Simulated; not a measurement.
# GeAt2 (GeI2-type): from the first guess to the electronic structure, part 2 of 4

What volume does GeAt2 (GeI2-type) take, and is it a metal or an insulator at this level? The pressure is brought towards zero step by step, and the electronic structure follows. The start comes from a prototype table, not from a measured structure.

DFT PBEsol, scalar-relativistic, plane waves, PAW. The steps go on from the part before.

## Step 5: Volume 39.150 Å³/atom, shape and atoms relaxed (PBEsol, 6×6×4 mesh)

File input.yaml:

```yaml
crystal:
  lattice:
    - [4.2535362631, 0.0, 0.0]
    - [-2.1267681315, 3.6836704597, 0.0]
    - [0.0, 0.0, 7.495908467]
  atoms:
    - { symbol: Ge, position: [0.0, 0.0, 0.0] }
    - { symbol: At, position: [0.3333333333, 0.6666666667, 0.2351342891] }
    - { symbol: At, position: [0.6666666667, 0.3333333333, 0.7648657109] }
basis:
  ecutwfc: 600
  ecutrho_ratio: 5
kpoints:
  mp_grid: { grid: [6, 6, 4] }
hamiltonian:
  xc: pbesol
scf:
  occupations: { method: gaussian, width: 0.05 }
output:
  forces: true
  stress: true
  eigenvalues: true
relax:
  f_tol: 0.04
  max_steps: 40
  cell: { stress_tol: 0.4, fix: [volume] }
```

The program printed:

```text
Warning: basis.ecutwfc = 600 eV is below the records' recommended 620 eV, and the density's cutoff is lower with it unless basis.ecutrho_ratio is high enough to keep the records' density cutoff: compare with a run at a higher cutoff
Warning: RAYON_NUM_THREADS=4 ignored (pool sized by the plan → 4); use --threads N
Engine: dft, x86_64-unknown-linux-gnu
Pseudopotentials: kind: paw
Pseudopotential: Ge, paw, valence charge 14, recommended cutoff 420 eV (normal), Ge.paw
Pseudopotential: At, paw, valence charge 25, recommended cutoff 620 eV (normal), At.paw
Functional definition: PBEsol
  exchange = pbesol_x
  correlation = pbesol_c
Crystal: 3 atoms, lattice volume = 117.451 Å³
Basis set: ecut = 600 eV, 3911 PW (Γ), exchange–correlation on 80×80×144 points (8 copies of the dense FFT grid, shifted against one another)
Bands: 39, of which v1, the nominal top of the filled ones, is band 32 counted from 1 (31 counted from 0)
Symmetry: 12 space group operations
Space group: P-3m1 (ITA 164), of the structure as read, at distance tolerance 4.9e-5 Å
k-points: 24 of 144
Non-local potential: Ge, projectors of the file, l = 0: 2, l = 1: 2, l = 2: 3, l = 3: 1
Non-local potential: At, projectors of the file, l = 0: 3, l = 1: 3, l = 2: 3, l = 3: 2
PAW form: soft (Blöchl's): semilocal exchange-correlation on the pseudo side does not see the compensation charge
PAW frozen core: Ge, regenerated for the run's functional, and the local potential with it (the file was generated under x = pbe(κ = 0.804, μ = 0.2195149727645171), c = pbe(β = 0.06672455060314922))
PAW frozen core: At, regenerated for the run's functional, and the local potential with it (the file was generated under x = pbe(κ = 0.804, μ = 0.2195149727645171), c = pbe(β = 0.06672455060314922))
PAW one-centre angular grid: Ge, 590 points (default); XC on 64 Gauss nodes
PAW one-centre angular grid: At, 590 points (default); XC on 64 Gauss nodes
Initial density: superposition of atomic densities (chi_scale 0.1, normalization cell, long waves kept (reshape's long-wave potential 0.06 eV rms))
Initial wavefunctions: pseudopotential atomic-orbital guess
Functional: x = pbesol(κ = 0.804, μ = 0.12345679012345678), c = pbesol(β = 0.046)
SCF iter   1: F=—  HF=-39438.677012 eV  |F-HF|=—  |Δ(HF+E_count)|=         —  Δρ=1.26e-2  dr2=6.35e-1  ethr=3.10e-3  ⟨swp⟩=7.2  Hψ=3741  notcnv=0
preconditioner: auto → Resta (q_TF=auto, 2.466 Å⁻¹)  ε∞=2.9  [insulator: Δε(μ)=1.010 eV  Ē_g=10.563 eV  σ=0.050 eV  W_gap=1.00  n_scr=34 (ndim 8)  ℏωp=14.5 eV  f_vac=0.180  D(μ)=0.00/eV (n_scr^D=0)  ε∞_Penn≈2.9]
SCF iter   2: F=—  HF=-39438.550504 eV  |F-HF|=—  |Δ(HF+E_count)|=   1.27e-1  Δρ=5.05e-3  dr2=2.21e-2  ethr=9.93e-4  ⟨swp⟩=3.0  Hψ=1374  notcnv=0  defer=59
SCF iter   3: F=—  HF=-39438.549087 eV  |F-HF|=—  |Δ(HF+E_count)|=   1.42e-3  Δρ=2.76e-3  dr2=6.57e-3  ethr=3.45e-5  ⟨swp⟩=2.0  Hψ=1151  notcnv=0  defer=59
SCF iter   4: F=—  HF=-39438.549505 eV  |F-HF|=—  |Δ(HF+E_count)|=   4.18e-4  Δρ=6.02e-4  dr2=3.26e-4  ethr=1.03e-5  ⟨swp⟩=2.0  Hψ=1068  notcnv=0  defer=59
SCF iter   5: F=—  HF=-39438.549428 eV  |F-HF|=—  |Δ(HF+E_count)|=   7.71e-5  Δρ=1.53e-4  dr2=2.40e-5  ethr=5.09e-7  ⟨swp⟩=2.0  Hψ=1213  notcnv=0  defer=59
SCF iter   6: F=—  HF=-39438.549284 eV  |F-HF|=—  |Δ(HF+E_count)|=   1.44e-4  Δρ=5.11e-5  dr2=3.33e-6  ethr=3.75e-8  ⟨swp⟩=2.0  Hψ=1243  notcnv=0  defer=59
SCF iter   7: F=—  HF=-39438.549290 eV  |F-HF|=—  |Δ(HF+E_count)|=   5.77e-6  Δρ=1.10e-5  dr2=2.54e-7  ethr=5.21e-9  ⟨swp⟩=2.4  Hψ=1234  notcnv=0  defer=59
SCF iter   8: F=-39438.549290 eV  HF=-39438.549290 eV  |F-HF|=4.16e-8  |Δ(HF+E_count)|=   7.27e-7  Δρ=3.02e-6  dr2=1.52e-8  ethr=1.56e-10  ⟨swp⟩=12.1  Hψ=4402  notcnv=0
SCF 1 converged in 8 iterations: F = -39438.549290 eV  dr2 = 1.52e-8
relax step   1: F+E_penalty+E_count = -39438.54929046 eV  Δ(F+E_penalty+E_count) = +0.000e0 eV  max|allowed force component| = 2.795e-1 eV/Å  Δτ_max = 0.0000 Å  P = +0.834 GPa  Ω = 117.451 Å³  fix = [volume]  reactions: volume +0.834 GPa  (8 SCF iters, dr2 threshold 1.00e-7 eV, accepted)
[... 12 lines left out ...]
relax step   2: F+E_penalty+E_count = -39438.56820336 eV  Δ(F+E_penalty+E_count) = -1.891e-2 eV  max|allowed force component| = 1.041e-1 eV/Å  Δτ_max = 0.0959 Å  P = -0.614 GPa  Ω = 117.451 Å³  fix = [volume]  reactions: volume -0.614 GPa  (6 SCF iters, dr2 threshold 3.00e-7 eV, accepted)
[... 8 lines left out ...]
relax step   3: F+E_penalty+E_count = -39438.57344824 eV  Δ(F+E_penalty+E_count) = -5.245e-3 eV  max|allowed force component| = 1.645e-2 eV/Å  Δτ_max = 0.0141 Å  P = -0.439 GPa  Ω = 117.451 Å³  energy of the carried Pulay correction = +7.488e-18 eV  fix = [volume]  reactions: volume -0.439 GPa  (5 SCF iters, dr2 threshold 3.00e-7 eV, accepted)
[... 8 lines left out ...]
relax step   4: F+E_penalty+E_count = -39438.57360304 eV  Δ(F+E_penalty+E_count) = -1.548e-4 eV  max|allowed force component| = 1.646e-2 eV/Å  Δτ_max = 0.0000 Å  P = -0.434 GPa  Ω = 117.451 Å³  fix = [volume]  reactions: volume -0.434 GPa  stress off target by 2.57e-1 GPa on what of the cell is left free  SCF on the basis re-selected at this cell (its energy is not comparable with the rows above)  (4 SCF iters)
basis re-selected at this cell: Δ(F+E_penalty+E_count) = -1.548e-4 eV, ΔP = +0.004 GPa vs the last step (what re-selecting the basis moved, of the pressure what is left beyond the Pulay correction that the steps carried, after the strain that the cell walked since its last selection, with what the two solves' SCF thresholds leave and, on support functions, any second-order correction that the steps lacked; it is no measure of the basis error at this ecutwfc). This SCF's stress stands 2.57e-1 GPa from its target on what of the cell is left free (relax.cell.stress_tol is 4.00e-1 GPa) and its largest allowed force component is 1.65e-2 eV/Å (relax.f_tol is 4.00e-2 eV/Å): within both
SCF converged after 4 iterations
Free energy (F): -39438.573603 eV
Harris-Foulkes:  -39438.573603 eV  (|F-HF|=5.09e-10)
Internal energy: -39438.573603 eV  (E = F + TS)
E sigma→0 (E₀):  -39438.573603 eV
Fermi energy:    7.634902 eV
--- Per-component energies (eV) ---
  E_band       = -2628.740254
  E_kinetic    = 1855.785948
  E_local      = -19542.686522  (includes V_loc(G=0)·N_el)
  E_nonlocal   = 4438.625251
  E_hartree    = 6713.357744
  E_xc         = -588.556705
  E_vxc        = -668.019832  (∫ρ·V_xc dr)
  E_paw        = -24081.133171  (= ΣΔE_a)
  E_vpaw       = -2139.160714  (= ΣTr[D̂ρ^β])
  E_aug_tail   = -0.000084  (compensation charges beyond the density's cutoff)
  E_ewald      = -8235.704595
  E_core_change = 1.738532  (= ΣΔE_core)
  E_smearing   = -0.000000  (= −TS)
  E_closure    = -0.000000  (closes the sum)
  Σ components = -39438.573603   (vs F -39438.573603, Δ=0.00e0)
--- Forces (eV/Å), atoms counted from 1 ---
  atom   1  Ge     0.00000000    -0.00000000     0.00000000
  atom   2  At    -0.00000000    -0.00000000    -0.01645531
  atom   3  At     0.00000000     0.00000000     0.01645531
  max |Σ_I F_I| component: 9.25e-18 eV/Å
--- Stress (GPa, compression-positive) ---
       -0.305666       0.000000       0.000000
        0.000000      -0.305666      -0.000000
        0.000000      -0.000000      -0.691554
  P = ⅓ Tr σ = -0.4343 GPa (-4.343 kbar)
--- Band table (eV; the first three rows and the last of 24) ---
  k-point 0: bands = ["-173.7752", "-173.7752", "-104.0805", "-104.0805", "-104.0699", "-104.0699", "-104.0698", "-104.0698", "-27.1203", "-27.1194", "-27.1183", "-27.1183", "-27.1169", "-27.1169", "-27.1082", "-27.1082", "-27.1082", "-27.1082", "-17.3237", "-17.3237", "-17.3213", "-17.3198", "-17.3198", "-7.7670", "-7.2887", "-0.4205", "5.6237", "5.7683", "6.0050", "6.0050", "6.2208", "6.2208", "8.7191", "9.4952", "9.4952", "12.2048", "13.6084", "14.0951", "14.4268"]
[... 3 lines left out ...]
--- Relaxed structure (3 steps of the walk, 3 accepted, 1 SCFs on fresh bases) ---
  F+E_penalty+E_count = -39438.57360304 eV   max|allowed force component| = 1.646e-2 eV/Å   (the final SCF, on the basis selected at the relaxed cell)
  cell:  # Å, volume = 117.4506 Å³
    - [4.290689351303537, -2.911956538618636e-11, -1.180452569739175e-18]
    - [-2.14534467562655, 3.7158459779907966, 1.1804525697299298e-18]
    - [-2.0802842306067048e-18, 1.2010526605317255e-18, 7.3666563228169215]
  atoms:
    - { symbol: Ge, position: [-5.27283616478928e-35, -3.3766043118067386e-35, 1.1591269220898192e-69] }
    - { symbol: At, position: [0.33333333333333326, 0.6666666666666665, 0.24605775751304784] }
    - { symbol: At, position: [0.6666666666666666, 0.33333333333333326, 0.7539422424869521] }
```

It took 15 s on 4 threads of an x86-64 CPU, shared host; peak memory 0.67 GiB.

Step by step:

| step | energy from step 1 (meV/atom) | largest force component (eV/Å) | pressure (GPa) | volume (Å³/atom) |
| --- | --- | --- | --- | --- |
| 1 | 0.0 | 0.279 | 0.83 | 39.150 |
| 2 | -6.3 | 0.104 | -0.61 | 39.150 |
| 3 | -8.1 | 0.016 | -0.44 | 39.150 |
| 4 | -8.1 | 0.016 | -0.43 | 39.150 |

Step 1 is the start. Step 4 repeats the geometry before it on a plane-wave basis chosen anew for the final cell, which shifts the energy by -0.1 meV/atom. The run keeps the 12 symmetry operations that it found, so it can't reach a distortion that breaks them.

Read off: volume 39.150 Å³/atom, pressure -0.43 GPa, mesh gap 1.23 eV.

## Step 6: Stepping to 37.193 Å³/atom, shape and atoms relaxed (PBEsol, 6×6×4 mesh)

File input.yaml:

```yaml
crystal:
  lattice:
    - [4.2179517511, 0.0, 0.0]
    - [-2.1089758755, 3.6528533684, 0.0]
    - [0.0, 0.0, 7.2417736155]
  atoms:
    - { symbol: Ge, position: [0.0, 0.0, 0.0] }
    - { symbol: At, position: [0.3333333333, 0.6666666667, 0.2460577575] }
    - { symbol: At, position: [0.6666666667, 0.3333333333, 0.7539422425] }
basis:
  ecutwfc: 600
  ecutrho_ratio: 5
kpoints:
  mp_grid: { grid: [6, 6, 4] }
hamiltonian:
  xc: pbesol
scf:
  occupations: { method: gaussian, width: 0.05 }
output:
  forces: true
  stress: true
  eigenvalues: true
relax:
  f_tol: 0.04
  max_steps: 40
  cell: { stress_tol: 0.4, fix: [volume] }
```

The program printed:

```text
Warning: basis.ecutwfc = 600 eV is below the records' recommended 620 eV, and the density's cutoff is lower with it unless basis.ecutrho_ratio is high enough to keep the records' density cutoff: compare with a run at a higher cutoff
Warning: RAYON_NUM_THREADS=4 ignored (pool sized by the plan → 4); use --threads N
[... 7 set-up lines as earlier in the session ...]
Crystal: 3 atoms, lattice volume = 111.578 Å³
Basis set: ecut = 600 eV, 3779 PW (Γ), exchange–correlation on 80×80×144 points (8 copies of the dense FFT grid, shifted against one another)
Bands: 39, of which v1, the nominal top of the filled ones, is band 32 counted from 1 (31 counted from 0)
[... 1 set-up line as earlier in the session ...]
Space group: P-3m1 (ITA 164), of the structure as read, at distance tolerance 4.8e-5 Å
k-points: 24 of 144
[... 10 set-up lines as earlier in the session ...]
SCF iter   1: F=—  HF=-39438.697634 eV  |F-HF|=—  |Δ(HF+E_count)|=         —  Δρ=1.32e-2  dr2=6.79e-1  ethr=3.10e-3  ⟨swp⟩=7.1  Hψ=3678  notcnv=0
preconditioner: auto → Resta (q_TF=auto, 2.487 Å⁻¹)  ε∞=3.0  [insulator: Δε(μ)=0.955 eV  Ē_g=10.643 eV  σ=0.050 eV  W_gap=1.00  n_scr=34 (ndim 8)  ℏωp=14.9 eV  f_vac=0.135  D(μ)=0.00/eV (n_scr^D=0)  ε∞_Penn≈3.0]
SCF iter   2: F=—  HF=-39438.562821 eV  |F-HF|=—  |Δ(HF+E_count)|=   1.35e-1  Δρ=5.17e-3  dr2=2.16e-2  ethr=1.06e-3  ⟨swp⟩=3.0  Hψ=1361  notcnv=0  defer=61
SCF iter   3: F=—  HF=-39438.561439 eV  |F-HF|=—  |Δ(HF+E_count)|=   1.38e-3  Δρ=2.83e-3  dr2=6.42e-3  ethr=3.38e-5  ⟨swp⟩=2.0  Hψ=1166  notcnv=0  defer=61
SCF iter   4: F=—  HF=-39438.561876 eV  |F-HF|=—  |Δ(HF+E_count)|=   4.38e-4  Δρ=6.32e-4  dr2=3.44e-4  ethr=1.00e-5  ⟨swp⟩=2.0  Hψ=1028  notcnv=0  defer=61
SCF iter   5: F=—  HF=-39438.561780 eV  |F-HF|=—  |Δ(HF+E_count)|=   9.58e-5  Δρ=1.55e-4  dr2=2.27e-5  ethr=5.38e-7  ⟨swp⟩=2.0  Hψ=1211  notcnv=0  defer=61
SCF iter   6: F=—  HF=-39438.561641 eV  |F-HF|=—  |Δ(HF+E_count)|=   1.40e-4  Δρ=5.23e-5  dr2=3.08e-6  ethr=3.55e-8  ⟨swp⟩=2.0  Hψ=1240  notcnv=0  defer=61
SCF iter   7: F=—  HF=-39438.561645 eV  |F-HF|=—  |Δ(HF+E_count)|=   4.40e-6  Δρ=1.06e-5  dr2=2.07e-7  ethr=4.82e-9  ⟨swp⟩=2.0  Hψ=1210  notcnv=0  defer=61
SCF iter   8: F=-39438.561645 eV  HF=-39438.561645 eV  |F-HF|=2.41e-8  |Δ(HF+E_count)|=   4.67e-7  Δρ=2.76e-6  dr2=1.13e-8  ethr=1.56e-10  ⟨swp⟩=12.2  Hψ=4308  notcnv=0
SCF 1 converged in 8 iterations: F = -39438.561645 eV  dr2 = 1.13e-8
relax step   1: F+E_penalty+E_count = -39438.56164545 eV  Δ(F+E_penalty+E_count) = +0.000e0 eV  max|allowed force component| = 2.659e-1 eV/Å  Δτ_max = 0.0000 Å  P = +1.161 GPa  Ω = 111.578 Å³  fix = [volume]  reactions: volume +1.161 GPa  (8 SCF iters, dr2 threshold 1.00e-7 eV, accepted)
[... 12 lines left out ...]
relax step   2: F+E_penalty+E_count = -39438.58284448 eV  Δ(F+E_penalty+E_count) = -2.120e-2 eV  max|allowed force component| = 1.108e-1 eV/Å  Δτ_max = 0.0936 Å  P = -0.274 GPa  Ω = 111.578 Å³  energy of the carried Pulay correction = -1.120e-17 eV  fix = [volume]  reactions: volume -0.274 GPa  (6 SCF iters, dr2 threshold 3.00e-7 eV, accepted)
[... 8 lines left out ...]
relax step   3: F+E_penalty+E_count = -39438.58844056 eV  Δ(F+E_penalty+E_count) = -5.596e-3 eV  max|allowed force component| = 2.478e-2 eV/Å  Δτ_max = 0.0124 Å  P = -0.115 GPa  Ω = 111.578 Å³  fix = [volume]  reactions: volume -0.115 GPa  (5 SCF iters, dr2 threshold 3.00e-7 eV, accepted)
[... 9 lines left out ...]
relax step   4: F+E_penalty+E_count = -39438.58874725 eV  Δ(F+E_penalty+E_count) = -3.067e-4 eV  max|allowed force component| = 2.475e-2 eV/Å  Δτ_max = 0.0000 Å  P = -0.106 GPa  Ω = 111.578 Å³  fix = [volume]  reactions: volume -0.106 GPa  stress off target by 2.45e-1 GPa on what of the cell is left free  SCF on the basis re-selected at this cell (its energy is not comparable with the rows above)  (4 SCF iters)
basis re-selected at this cell: Δ(F+E_penalty+E_count) = -3.067e-4 eV, ΔP = +0.009 GPa vs the last step (what re-selecting the basis moved, of the pressure what is left beyond the Pulay correction that the steps carried, after the strain that the cell walked since its last selection, with what the two solves' SCF thresholds leave and, on support functions, any second-order correction that the steps lacked; it is no measure of the basis error at this ecutwfc). The dense FFT grid was sized anew with the basis: this SCF ran on 40×40×64 points, the steps before it on 40×40×72, so part of this shift can come from that change (see relax.cell in the input reference). This SCF's stress stands 2.45e-1 GPa from its target on what of the cell is left free (relax.cell.stress_tol is 4.00e-1 GPa) and its largest allowed force component is 2.48e-2 eV/Å (relax.f_tol is 4.00e-2 eV/Å): within both
SCF converged after 4 iterations
Free energy (F): -39438.588747 eV
Harris-Foulkes:  -39438.588747 eV  (|F-HF|=2.84e-10)
Internal energy: -39438.588747 eV  (E = F + TS)
E sigma→0 (E₀):  -39438.588747 eV
Fermi energy:    8.344345 eV
--- Per-component energies (eV) ---
  E_band       = -2587.590048
  E_kinetic    = 1856.231954
  E_local      = -19027.239805  (includes V_loc(G=0)·N_el)
  E_nonlocal   = 4438.710873
  E_hartree    = 6476.169387
  E_xc         = -588.840782
  E_vxc        = -668.413408  (∫ρ·V_xc dr)
  E_paw        = -24081.166742  (= ΣΔE_a)
  E_vpaw       = -2139.218291  (= ΣTr[D̂ρ^β])
  E_aug_tail   = -0.000084  (compensation charges beyond the density's cutoff)
  E_ewald      = -8514.192079
  E_core_change = 1.738532  (= ΣΔE_core)
  E_smearing   = -0.000000  (= −TS)
  E_closure    = 0.000000  (closes the sum)
  Σ components = -39438.588747   (vs F -39438.588747, Δ=0.00e0)
--- Forces (eV/Å), atoms counted from 1 ---
  atom   1  Ge    -0.00000000     0.00000000     0.00000000
  atom   2  At     0.00000000    -0.00000000    -0.02475435
  atom   3  At    -0.00000000     0.00000000     0.02475435
  max |Σ_I F_I| component: 9.25e-18 eV/Å
--- Stress (GPa, compression-positive) ---
        0.016388       0.000000      -0.000000
        0.000000       0.016388       0.000000
       -0.000000       0.000000      -0.350580
  P = ⅓ Tr σ = -0.1059 GPa (-1.059 kbar)
--- Band table (eV; the first three rows and the last of 24) ---
  k-point 0: bands = ["-173.1368", "-173.1368", "-103.4439", "-103.4439", "-103.4311", "-103.4311", "-103.4311", "-103.4311", "-26.4844", "-26.4833", "-26.4822", "-26.4822", "-26.4797", "-26.4797", "-26.4700", "-26.4700", "-26.4699", "-26.4699", "-16.6413", "-16.6413", "-16.6390", "-16.6370", "-16.6370", "-7.1863", "-6.6230", "0.1774", "6.1621", "6.5578", "6.6941", "6.6941", "6.8438", "6.8438", "9.5216", "10.2057", "10.2057", "13.1289", "14.3334", "14.5741", "15.1523"]
[... 3 lines left out ...]
--- Relaxed structure (3 steps of the walk, 3 accepted, 1 SCFs on fresh bases) ---
  F+E_penalty+E_count = -39438.58874725 eV   max|allowed force component| = 2.475e-2 eV/Å   (the final SCF, on the basis selected at the relaxed cell)
  cell:  # Å, volume = 111.5781 Å³
    - [4.272218528654421, -2.9238962771151355e-11, -1.35675267409522e-29]
    - [-2.136109264301889, 3.6998497763479254, 2.7142731880978013e-29]
    - [-2.329399741314981e-29, 4.0361609440544745e-29, 7.0589684515872815]
  atoms:
    - { symbol: Ge, position: [4.0692094644883016e-35, 2.0503772821170355e-35, 3.5579918058403016e-81] }
    - { symbol: At, position: [0.3333333333333333, 0.6666666666666665, 0.25727193240028906] }
    - { symbol: At, position: [0.6666666666666666, 0.3333333333333333, 0.7427280675997109] }
```

It took 12 s on 4 threads of an x86-64 CPU, shared host; peak memory 0.66 GiB.

How the relaxation went:

| step | energy from step 1 (meV/atom) | largest force component (eV/Å) | pressure (GPa) | volume (Å³/atom) |
| --- | --- | --- | --- | --- |
| 1 | 0.0 | 0.266 | 1.16 | 37.193 |
| 2 | -7.1 | 0.111 | -0.27 | 37.193 |
| 3 | -8.9 | 0.025 | -0.11 | 37.193 |
| 4 | -9.0 | 0.025 | -0.11 | 37.193 |

Step 1 is the start. Step 4 repeats the geometry before it on a plane-wave basis chosen anew for the final cell, which shifts the energy by -0.1 meV/atom.

Result: volume 37.193 Å³/atom, pressure -0.11 GPa, gap on the mesh 1.14 eV.

(Continued in part 3 of 4.)
